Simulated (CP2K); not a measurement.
# SbF3 (antimony trifluoride): SOS-MP2/ccGRB-D (density fitting, core potential, ngrids 4, quadrature points 8, wfc cutoff 150 Ry)

What is the energy difference between two shapes of SbF3 (antimony trifluoride) at SOS-MP2/ccGRB-D (density fitting, core potential, ngrids 4, quadrature points 8, wfc cutoff 150 Ry)? 

Program for the calculation: CP2K 2026.2.

4 further runs of the same task are left out: 1 that didn't finish, 3 set aside as unsound or not needed.

## 1. The structure to begin with

SbF3: 4 atoms, total charge 0, spin state singlet. As SMILES, `[F][Sb]([F])[F]`. The shape comes from GFN2-xTB, which is rough for such elements, and wasn't checked as a minimum.

Bond lengths: F1–Sb2 1.951 Å, Sb2–F3 1.949 Å, Sb2–F4 1.949 Å. Angles: F1–Sb2–F3 88.2°, F1–Sb2–F4 87.6°, F3–Sb2–F4 88.4°.

## 2. The energy at SOS-MP2/ccGRB-D (density fitting, core potential, ngrids 4, quadrature points 8, wfc cutoff 150 Ry)

molecule.xyz reads:

```xyz
4

F     -1.506110    -0.364640     0.351400
Sb     0.150400     0.642200     0.571070
F      1.119060    -1.044720     0.449900
F      0.236650     0.767160    -1.372380
```

calc.inp reads:

```
&GLOBAL
 PROJECT calc
 RUN_TYPE ENERGY
 PRINT_LEVEL MEDIUM
&END GLOBAL

&FORCE_EVAL
 METHOD QUICKSTEP
 &DFT
  BASIS_SET_FILE_NAME BASIS_ccGRB_UZH
  POTENTIAL_FILE_NAME POTENTIAL_UZH
  AUTO_BASIS RI_AUX MEDIUM
  CHARGE 0
  MULTIPLICITY 1
  &QS
   METHOD GPW
   EPS_DEFAULT 1.0E-10
  &END QS
  &MGRID
   CUTOFF 400
   REL_CUTOFF 60
   NGRIDS 4
  &END MGRID
  &POISSON
   PERIODIC NONE
   POISSON_SOLVER ANALYTIC
  &END POISSON
  &SCF
   SCF_GUESS ATOMIC
   EPS_SCF 1.0E-06
   MAX_SCF 150
   ADDED_MOS 10
   &DIAGONALIZATION
    ALGORITHM STANDARD
   &END DIAGONALIZATION
   &MIXING
    METHOD DIRECT_P_MIXING
    ALPHA 0.4
   &END MIXING
  &END SCF
  &XC
   &XC_FUNCTIONAL NONE
   &END XC_FUNCTIONAL
   &HF
    FRACTION 1
    &SCREENING
     EPS_SCHWARZ 1.0E-09
     SCREEN_ON_INITIAL_P F
    &END SCREENING
    &INTERACTION_POTENTIAL
     POTENTIAL_TYPE COULOMB
    &END INTERACTION_POTENTIAL
    &MEMORY
     MAX_MEMORY 1050
    &END MEMORY
   &END HF
   &WF_CORRELATION
    &RI_SOS_MP2
     QUADRATURE_POINTS 8
    &END RI_SOS_MP2
    SCALE_S 1.3
    MEMORY 900
    &INTEGRALS
     ERI_METHOD GPW
     &WFC_GPW
      CUTOFF 150
      REL_CUTOFF 35
     &END WFC_GPW
    &END INTEGRALS
   &END WF_CORRELATION
  &END XC
  &PRINT
   &MOMENTS
    PERIODIC F
    REFERENCE COM
    MAX_MOMENT 1
   &END MOMENTS
   &MO ON
    ENERGIES T
    OCCUPATION_NUMBERS T
    NDIGITS 6
    &EACH
     QS_SCF 0
    &END EACH
    ADD_LAST NUMERIC
   &END MO
   &HIRSHFELD OFF
   &END HIRSHFELD
  &END PRINT
 &END DFT
 &SUBSYS
  &CELL
   ABC [angstrom] 11.2 10.4 10.5
   PERIODIC NONE
  &END CELL
  &TOPOLOGY
   COORD_FILE_NAME molecule.xyz
   COORD_FILE_FORMAT XYZ
   &CENTER_COORDINATES
   &END CENTER_COORDINATES
  &END TOPOLOGY
  &KIND F
   BASIS_SET ccGRB-D-q7
   POTENTIAL GTH-PBE0-q7
  &END KIND
  &KIND Sb
   BASIS_SET ccGRB-D-q5
   POTENTIAL GTH-PBE0-q5
  &END KIND
 &END SUBSYS
&END FORCE_EVAL
```

Run with:

```console
OMP_NUM_THREADS=1 cp2k.psmp -i calc.inp -o calc.out
```

Standard output:

```text
CP2K| version string:                                       CP2K version 2026.2
[...]
 GLOBAL| Method name                                                        CP2K
[...]
 GLOBAL| Run type                                                         ENERGY
[...]
 DFT| Spin restricted Kohn-Sham (RKS) calculation                            RKS
 DFT| Multiplicity                                                             1
[...]
 DFT| Charge                                                                   0
[...]
 QS| Method:                                                                 GPW
[...]
 QS| Density cutoff [a.u.]:                                                200.0
[...]
 QS| Relative density cutoff [a.u.]:                                        30.0
[...]
                             - Atoms:                                          4
[...]
                             - Spherical basis functions:                     52
[...]
 Number of electrons:                                                         26
[...]
     1 P_Mix/Diag. 0.40E+00    1.2     0.94109753       -76.4082972933 -7.64E+01
[...]
    16 DIIS/Diag.  0.48E-06    0.7     0.00000051       -77.0714928889 -3.72E-12
  *** SCF run converged in    16 steps ***
[...]
  Overlap energy of the core charge distribution:               0.00000010087539
  Self energy of the core charge distribution:               -208.79101758663279
  Core Hamiltonian energy:                                     57.15263181124488
  Hartree energy:                                              88.91248904548576
  Exchange-correlation energy:                                  0.00000000000000
  Hartree-Fock Exchange energy:                               -14.34559625991384
  Total energy:                                               -77.07149288894063
[...]
                     Mulliken Population Analysis
 #  Atom  Element  Kind  Atomic population                           Net charge
       1     F        1          7.644684                             -0.644684
       2     Sb       2          3.066294                              1.933706
       3     F        1          7.644512                             -0.644512
       4     F        1          7.644509                             -0.644509
 # Total charge                             26.000000                  0.000000
[...]
  Dipole moment [Debye]
    X=  0.1098056E+01 Y=  0.4641177E+01 Z=  0.4133719E+01  Total=      6.3114090
[...]
 ENERGY| Total FORCE_EVAL ( QS ) energy [hartree]            -77.653981253363483
[...]
```

It took 78 s on 1 thread of Arm Neoverse N1, shared host; peak memory 0.78 GiB.

## 3. The distorted shape

molecule.xyz reads:

```xyz
4

F     -1.586912    -0.270890     0.458752
Sb     0.251773     0.641600     0.598574
F      1.215188    -1.326322     0.445469
F      0.313938     0.901338    -1.251864
```

qs.inp reads:

```
&GLOBAL
    PROJECT qs
    RUN_TYPE ENERGY
    PRINT_LEVEL MEDIUM
&END GLOBAL

&FORCE_EVAL
    METHOD Quickstep
    &DFT
        BASIS_SET_FILE_NAME BASIS_ccGRB_UZH
        POTENTIAL_FILE_NAME POTENTIAL_UZH
        AUTO_BASIS RI_AUX MEDIUM
        ! Quickstep
        &QS
            METHOD GPW
            EPS_DEFAULT 1.0E-10
        &END QS
        ! plane-wave cutoff in Ry
        &MGRID
            CUTOFF 400
            REL_CUTOFF 60
            NGRIDS 4
        &END MGRID
        ! no periodic images
        &POISSON
            PERIODIC NONE
            POISSON_SOLVER ANALYTIC
        &END POISSON
        &SCF
            SCF_GUESS ATOMIC
            EPS_SCF 1.0E-06
            MAX_SCF 150
            ADDED_MOS 10
            &DIAGONALIZATION
                ALGORITHM STANDARD
            &END DIAGONALIZATION
            &MIXING
                METHOD DIRECT_P_MIXING
                ALPHA 0.4
            &END MIXING
        &END SCF
        &XC
            &XC_FUNCTIONAL NONE
            &END XC_FUNCTIONAL
            ! exact exchange
            &HF
                FRACTION 1
                &SCREENING
                    EPS_SCHWARZ 1.0E-09
                &END SCREENING
                &MEMORY
                    MAX_MEMORY 1050
                &END MEMORY
            &END HF
            &WF_CORRELATION
                &RI_SOS_MP2
                    QUADRATURE_POINTS 8
                &END RI_SOS_MP2
                SCALE_S 1.3
                MEMORY 900
                &INTEGRALS
                    ERI_METHOD GPW
                    &WFC_GPW
                        CUTOFF 150
                        REL_CUTOFF 35
                    &END WFC_GPW
                &END INTEGRALS
            &END WF_CORRELATION
        &END XC
        &PRINT
            &MOMENTS
                PERIODIC F
                REFERENCE COM
                MAX_MOMENT 1
            &END MOMENTS
            &MO ON
                ENERGIES T
                OCCUPATION_NUMBERS T
                NDIGITS 6
                &EACH
                    QS_SCF 0
                &END EACH
                ADD_LAST NUMERIC
            &END MO
            &HIRSHFELD OFF
            &END HIRSHFELD
        &END PRINT
    &END DFT
    ! atoms, cell and kinds
    &SUBSYS
        ! box in angstrom
        &CELL
            ABC 11.4 10.8 10.5
            PERIODIC NONE
        &END CELL
        &TOPOLOGY
            COORD_FILE_NAME molecule.xyz
            COORD_FILE_FORMAT XYZ
            &CENTER_COORDINATES
            &END CENTER_COORDINATES
        &END TOPOLOGY
        &KIND F
            BASIS_SET ccGRB-D-q7
            POTENTIAL GTH-PBE0-q7
        &END KIND
        &KIND Sb
            BASIS_SET ccGRB-D-q5
            POTENTIAL GTH-PBE0-q5
        &END KIND
    &END SUBSYS
&END FORCE_EVAL
```

Run with:

```console
OMP_NUM_THREADS=1 cp2k.psmp -i qs.inp -o qs.out
```

Standard output:

```text
CP2K| version string:                                       CP2K version 2026.2
[...]
 GLOBAL| Method name                                                        CP2K
[...]
 GLOBAL| Run type                                                         ENERGY
[...]
 DFT| Spin restricted Kohn-Sham (RKS) calculation                            RKS
 DFT| Multiplicity                                                             1
[...]
 DFT| Charge                                                                   0
[...]
 QS| Method:                                                                 GPW
[...]
 QS| Density cutoff [a.u.]:                                                200.0
[...]
 QS| Relative density cutoff [a.u.]:                                        30.0
[...]
                             - Atoms:                                          4
[...]
                             - Spherical basis functions:                     52
[...]
 Number of electrons:                                                         26
[...]
     1 P_Mix/Diag. 0.40E+00    1.3     0.93669660       -76.2786786179 -7.63E+01
[...]
    16 DIIS/Diag.  0.15E-05    0.8     0.00000054       -77.0444603892 -3.40E-12
  *** SCF run converged in    16 steps ***
[...]
  Overlap energy of the core charge distribution:               0.00000015293262
  Self energy of the core charge distribution:               -208.79101758663279
  Core Hamiltonian energy:                                     56.89987941456660
  Hartree energy:                                              89.12546669806657
  Exchange-correlation energy:                                  0.00000000000000
  Hartree-Fock Exchange energy:                               -14.27878906809354
  Total energy:                                               -77.04446038916053
[...]
                     Mulliken Population Analysis
 #  Atom  Element  Kind  Atomic population                           Net charge
       1     F        1          7.644215                             -0.644215
       2     Sb       2          3.082138                              1.917862
       3     F        1          7.649540                             -0.649540
       4     F        1          7.624108                             -0.624108
 # Total charge                             26.000000                  0.000000
[...]
  Dipole moment [Debye]
    X=  0.1369457E+01 Y=  0.5710302E+01 Z=  0.3433717E+01  Total=      6.8024534
[...]
 ENERGY| Total FORCE_EVAL ( QS ) energy [hartree]            -77.636645872212398
[...]
```

It took 80 s on 1 thread of Arm Neoverse N1, shared host; peak memory 0.85 GiB.

## 4. What came out

At SOS-MP2/ccGRB-D (density fitting, core potential, ngrids 4, quadrature points 8, wfc cutoff 150 Ry):

```
                                                                quantity         value
                                               first shape: total energy  -77.65398 Eh
    first shape: dipole moment (of the density that the program reports)        6.31 D
                        first shape: HOMO energy (Hartree–Fock orbitals)     -13.71 eV
                        first shape: LUMO energy (Hartree–Fock orbitals)       0.02 eV
                      first shape: HOMO–LUMO gap (Hartree–Fock orbitals)      13.73 eV
                                         first shape: correlation energy    -582.5 mEh
                                           distorted shape: total energy  -77.63665 Eh
distorted shape: dipole moment (of the density that the program reports)        6.80 D
                    distorted shape: HOMO energy (Hartree–Fock orbitals)     -13.80 eV
                    distorted shape: LUMO energy (Hartree–Fock orbitals)      -0.72 eV
                  distorted shape: HOMO–LUMO gap (Hartree–Fock orbitals)      13.08 eV
                                     distorted shape: correlation energy    -592.2 mEh
                                  energy change with the atoms displaced      0.472 eV
```

With the atoms displaced the energy rises by 0.47 eV (10.9 kcal/mol). The first shape isn't relaxed at this level, so the change isn't measured from a minimum.
